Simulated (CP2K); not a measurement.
**r2SCAN/TZV2P-MOLOPT-SCAN-GTH (core potential) run of GeH3Cl (chlorogermane)**

Aim: the energy change on altering one bond length of GeH3Cl (chlorogermane) at r2SCAN/TZV2P-MOLOPT-SCAN-GTH (core potential), from 2 runs. 

The results are computed with CP2K 2026.2.

3 further runs of the same task are left out: 2 that didn't finish, 1 set aside as unsound or not needed.

### Step 1. The molecule

GeH3Cl has 5 atoms, charge 0, and is taken as a singlet. As SMILES, `[Cl][GeH3]`. The coordinates come from a PBE0-D4/def2-TZVP relaxation.

Bond lengths: Cl1–Ge2 2.155 Å, Ge2–H3 1.532 Å, Ge2–H4 1.532 Å, Ge2–H5 1.532 Å. Angles: Cl1–Ge2–H3 107.1°, Cl1–Ge2–H4 107.1°, Cl1–Ge2–H5 107.1°, H3–Ge2–H4 111.7°, H3–Ge2–H5 111.7°, H4–Ge2–H5 111.7°.

### Step 2. The energy at r2SCAN/TZV2P-MOLOPT-SCAN-GTH (core potential)

File molecule.xyz:

```xyz
5

Cl    -1.875800    -0.025100     0.641300
Ge     0.161800    -0.013900    -0.060600
H      0.160400     0.656200    -1.438100
H      0.619000    -1.473700    -0.140600
H      0.984500     0.782900     0.956700
```

File qs.inp:

```
&GLOBAL
  PROJECT qs
  RUN_TYPE ENERGY
  PRINT_LEVEL MEDIUM
&END

&FORCE_EVAL
  METHOD QUICKSTEP
  &DFT
    BASIS_SET_FILE_NAME BASIS_MOLOPT_UZH
    POTENTIAL_FILE_NAME POTENTIAL_UZH
    # Quickstep
    &QS
      METHOD GPW
      EPS_DEFAULT 1.0E-10
    &END
    # plane-wave cutoff in Ry
    &MGRID
      CUTOFF 550
      REL_CUTOFF 50
      NGRIDS 4
    &END
    &POISSON
      PERIODIC NONE
      POISSON_SOLVER MULTIPOLE
    &END
    # self-consistent field
    &SCF
      SCF_GUESS ATOMIC
      EPS_SCF 1.0E-06
      MAX_SCF 80
      ADDED_MOS 3
      &DIAGONALIZATION
        ALGORITHM STANDARD
      &END
      &MIXING
        METHOD PULAY_MIXING
        ALPHA 0.3
        NBUFFER 8
      &END
    &END
    # functional
    &XC
      &XC_FUNCTIONAL
        &MGGA_X_R2SCAN
        &END
        &MGGA_C_R2SCAN
        &END
      &END
    &END
    # extra output
    &PRINT
      &MOMENTS
        PERIODIC F
        REFERENCE COM
        MAX_MOMENT 1
      &END
      &MO ON
        ENERGIES T
        OCCUPATION_NUMBERS T
        NDIGITS 6
        &EACH
          QS_SCF 0
        &END
        ADD_LAST NUMERIC
      &END
      &HIRSHFELD OFF
      &END
    &END
  &END
  &SUBSYS
    &CELL
      ABC 9.9 9.3 9.4
      PERIODIC NONE
    &END
    &TOPOLOGY
      COORD_FILE_NAME molecule.xyz
      COORD_FILE_FORMAT XYZ
      &CENTER_COORDINATES
      &END
    &END
    &KIND Cl
      BASIS_SET TZV2P-MOLOPT-SCAN-GTH-q7
      POTENTIAL GTH-SCAN-q7
    &END
    &KIND Ge
      BASIS_SET TZV2P-MOLOPT-SCAN-GTH-q4
      POTENTIAL GTH-SCAN-q4
    &END
    &KIND H
      BASIS_SET TZV2P-MOLOPT-SCAN-GTH-q1
      POTENTIAL GTH-SCAN-q1
    &END
  &END
&END
```

Run with:

```bash
$ OMP_NUM_THREADS=1 cp2k.psmp -i qs.inp > qs.out 2>&1
```

The log of the run:

```text
CP2K| version string:                                       CP2K version 2026.2
 CP2K| Input file name                                                    qs.inp

 GLOBAL| Basis set file name                                    BASIS_MOLOPT_UZH
 GLOBAL| Potential file name                                       POTENTIAL_UZH
 GLOBAL| Coordinate file name                                       molecule.xyz
 GLOBAL| Method name                                                        CP2K
 GLOBAL| Project name                                                         qs
 GLOBAL| Run type                                                         ENERGY
 GLOBAL| FFT library                                                       FFTW3
 GLOBAL| Diagonalization library                                       ScaLAPACK
 GLOBAL| Global print level                                               MEDIUM
 GLOBAL| Total number of message passing processes                             1
 GLOBAL| Number of threads for this process                                    1
 GLOBAL| CPU model name                                                  UNKNOWN

 CELL| Volume [angstrom^3]:                                           865.458000
 CELL| Vector a [angstrom]:       9.900     0.000     0.000   |a| =     9.900000
 CELL| Vector b [angstrom]:       0.000     9.300     0.000   |b| =     9.300000
 CELL| Vector c [angstrom]:       0.000     0.000     9.400   |c| =     9.400000
 CELL| Angle (b,c), alpha [degree]:                                    90.000000
 CELL| Angle (a,c), beta  [degree]:                                    90.000000
 CELL| Angle (a,b), gamma [degree]:                                    90.000000
 CELL| Numerically orthorhombic:                                             YES
 CELL| Periodicity                                                          NONE

 GENERATE|  Preliminary Number of Bonds generated:                             0
 GENERATE|  Achieved consistency in connectivity generation.

 PW_GRID| Information for grid number                                          1
 PW_GRID| Cutoff [a.u.]                                                     32.5
 PW_GRID| spherical cutoff:                                                   NO
 PW_GRID|   Bounds   1              0      49                Points:          50
 PW_GRID|   Bounds   2              0      49                Points:          50
 PW_GRID|   Bounds   3              0      49                Points:          50
 PW_GRID| Volume element (a.u.^3)  0.4672E-01     Volume (a.u.^3)      5840.4002
 PW_GRID| Grid span                                                    HALFSPACE

 DFT| Spin restricted Kohn-Sham (RKS) calculation                            RKS
 DFT| Multiplicity                                                             1
 DFT| Number of spin states                                                    1
 DFT| Charge                                                                   0
 DFT| Self-interaction correction (SIC)                                       NO
 DFT| Cutoffs: density                                              1.000000E-10
 DFT|          gradient                                             1.000000E-10
 DFT|          tau                                                  1.000000E-10
 DFT|          cutoff_smoothing_range                               0.000000E+00
 DFT| XC density smoothing                                                  NONE
 DFT| XC derivatives                                                          PW

 FUNCTIONAL| MGGA_X_R2SCAN:
 FUNCTIONAL| {scale=1.000, spin-unpolarized}
 FUNCTIONAL| MGGA_C_R2SCAN:
 FUNCTIONAL| {scale=1.000, spin-unpolarized}

 QS| Method:                                                                 GPW
 QS| Density plane wave grid type                        NON-SPHERICAL FULLSPACE
 QS| Number of grid levels:                                                    4
 QS| Density cutoff [a.u.]:                                                275.0
 QS| Multi grid cutoff [a.u.]: 1) grid level                               275.0
 QS|                           2) grid level                                91.7
 QS|                           3) grid level                                30.6
 QS|                           4) grid level                                10.2
 QS| Grid level progression factor:                                          3.0
 QS| Relative density cutoff [a.u.]:                                        25.0
 QS| Interaction thresholds: eps_pgf_orb:                                1.0E-05
 QS|                         eps_filter_matrix:                          0.0E+00
 QS|                         eps_core_charge:                            1.0E-12
 QS|                         eps_rho_gspace:                             1.0E-10
 QS|                         eps_rho_rspace:                             1.0E-10
 QS|                         eps_gvg_rspace:                             1.0E-05
 QS|                         eps_ppl:                                    1.0E-02
 QS|                         eps_ppnl:                                   1.0E-07

 ATOMIC KIND INFORMATION

  1. Atomic kind: Cl                                    Number of atoms:       1

     Orbital Basis Set                                  TZV2P-MOLOPT-SCAN-GTH-q7

[... 132 lines left out ...]
  Step     Update method      Time    Convergence         Total energy    Change
[... 1 line left out ...]
  Decoupling Energy:                                               0.0000135103
[... 1 line left out ...]
  Decoupling Energy:                                               0.0000019444
[... 1 line left out ...]
  Decoupling Energy:                                               0.0000277086
[... 1 line left out ...]
  Decoupling Energy:                                               0.0000483141
[... 1 line left out ...]
  Decoupling Energy:                                               0.0000603508
[... 1 line left out ...]
  Decoupling Energy:                                               0.0000670508
[... 1 line left out ...]
  Decoupling Energy:                                               0.0000729509
[... 1 line left out ...]
  Decoupling Energy:                                               0.0000762527
[... 1 line left out ...]
  Decoupling Energy:                                               0.0000770548
[... 1 line left out ...]
  Decoupling Energy:                                               0.0000774726
[... 1 line left out ...]
  Decoupling Energy:                                               0.0000775066
[... 1 line left out ...]
  Decoupling Energy:                                               0.0000775156
[... 1 line left out ...]
  Decoupling Energy:                                               0.0000775250
[... 1 line left out ...]
  Decoupling Energy:                                               0.0000775268
[... 1 line left out ...]
  Decoupling Energy:                                               0.0000775267
[... 1 line left out ...]
  Decoupling Energy:                                               0.0000775271
[... 1 line left out ...]
  Decoupling Energy:                                               0.0000775268
[... 1 line left out ...]
  Decoupling Energy:                                               0.0000775268
[... 2 lines left out ...]
  *** SCF run converged in    18 steps ***

  Electronic density on regular grids:        -14.0000000000        0.0000000000
  Core density on regular grids:               13.9999999979       -0.0000000021
  Total charge density on r-space grids:       -0.0000000021
  Total charge density g-space grids:          -0.0000000021

  Overlap energy of the core charge distribution:               0.00000110938810
  Self energy of the core charge distribution:                -46.98744605136494
  Core Hamiltonian energy:                                     11.16184758414876
  Hartree energy:                                              20.21182014759801
  Exchange-correlation energy:                                 -5.13440908570086

  Total energy:                                               -20.74818629593093

 MO| EIGENVALUES AND OCCUPATION NUMBERS
 MO|
 MO|  Index      Eigenvalue [a.u.]        Eigenvalue [eV]             Occupation
 MO|      1              -0.779327             -21.206565               2.000000
 MO|      2              -0.544660             -14.820946               2.000000
 MO|      3              -0.356491              -9.700617               2.000000
[... 6 lines of this table left out ...]
 MO|     10               0.031731               0.863438               0.000000
 MO| Sum:                                                              14.000000
 MO| E(Fermi):           -0.284016 a.u.         -7.728475 eV
 MO| Band gap:            0.248436 a.u.          6.760296 eV

 !-----------------------------------------------------------------------------!
                     Mulliken Population Analysis

 #  Atom  Element  Kind  Atomic population                           Net charge
       1     Cl       1          7.448578                             -0.448578
       2     Ge       2          3.341765                              0.658235
       3     H        3          1.069748                             -0.069748
       4     H        3          1.069811                             -0.069811
       5     H        3          1.070098                             -0.070098
 # Total charge                             14.000000                 -0.000000

 !-----------------------------------------------------------------------------!

 ELECTRIC/MAGNETIC MOMENTS
  Reference Point [Bohr]              9.29542938      9.40703954      9.63770832
  Charges
    Electronic=    -14.00000000    Core=    14.00000000    Total=    -0.00000000
  Dipoles are based on the traditional operator.
  Dipole moment [Debye]
    X=  0.1868192E+01 Y=  0.4956666E-02 Z= -0.6518292E+00  Total=      1.9786476

 ENERGY| Total FORCE_EVAL ( QS ) energy [hartree]            -20.748186295930928

 MEMORY| Estimated peak process memory [MiB]                                1834

 -------------------------------------------------------------------------------
 ----                             MULTIGRID INFO                            ----
 -------------------------------------------------------------------------------
 count for grid        1:           8889          cutoff [a.u.]          275.00
 count for grid        2:          21603          cutoff [a.u.]           91.67
 count for grid        3:           8695          cutoff [a.u.]           30.56
 count for grid        4:           3137          cutoff [a.u.]           10.19
 total gridlevel count  :          42324

 -------------------------------------------------------------------------------
 -                                                                             -
 -                                T I M I N G                                  -
 -                                                                             -
 -------------------------------------------------------------------------------
 SUBROUTINE                       CALLS  ASD         SELF TIME        TOTAL TIME
                                MAXIMUM       AVERAGE  MAXIMUM  AVERAGE  MAXIMUM
 CP2K                                 1  1.0    0.159    0.159   54.502   54.502
 qs_energies                          1  2.0    0.000    0.000   53.658   53.658
 scf_env_do_scf                       1  3.0    0.000    0.000   52.617   52.617
 scf_env_do_scf_inner_loop           18  4.0    0.002    0.002   52.617   52.617
 qs_ks_update_qs_env                 18  5.0    0.000    0.000   39.478   39.478
 rebuild_ks_matrix                   18  6.0    0.000    0.000   39.477   39.477
 qs_ks_build_kohn_sham_matrix        18  7.0    0.002    0.002   39.477   39.477
 fft_wrap_pw1pw2                    496  9.8    0.008    0.008   30.344   30.344
 qs_vxc_create                       18  8.0    0.000    0.000   30.087   30.087
 xc_vxc_pw_create                    18  9.0    0.219    0.219   30.087   30.087
 fft_wrap_pw1pw2_280                274 11.1    2.814    2.814   29.203   29.203
 xc_rho_set_and_dset_create          18 10.0    0.155    0.155   20.853   20.853
 fft3d_s                            497 11.8   17.261   17.261   17.270   17.270
 xc_functional_eval                  36 11.0    0.000    0.000   15.521   15.521
 libxc_lda_eval                      36 12.0   15.521   15.521   15.521   15.521
 -------------------------------------------------------------------------------

 -------------------------------------------------------------------------------
```

It took 55 s on 1 thread of Arm Neoverse V1, shared host; peak memory 1.8 GiB.

[end of part 1 of 2]
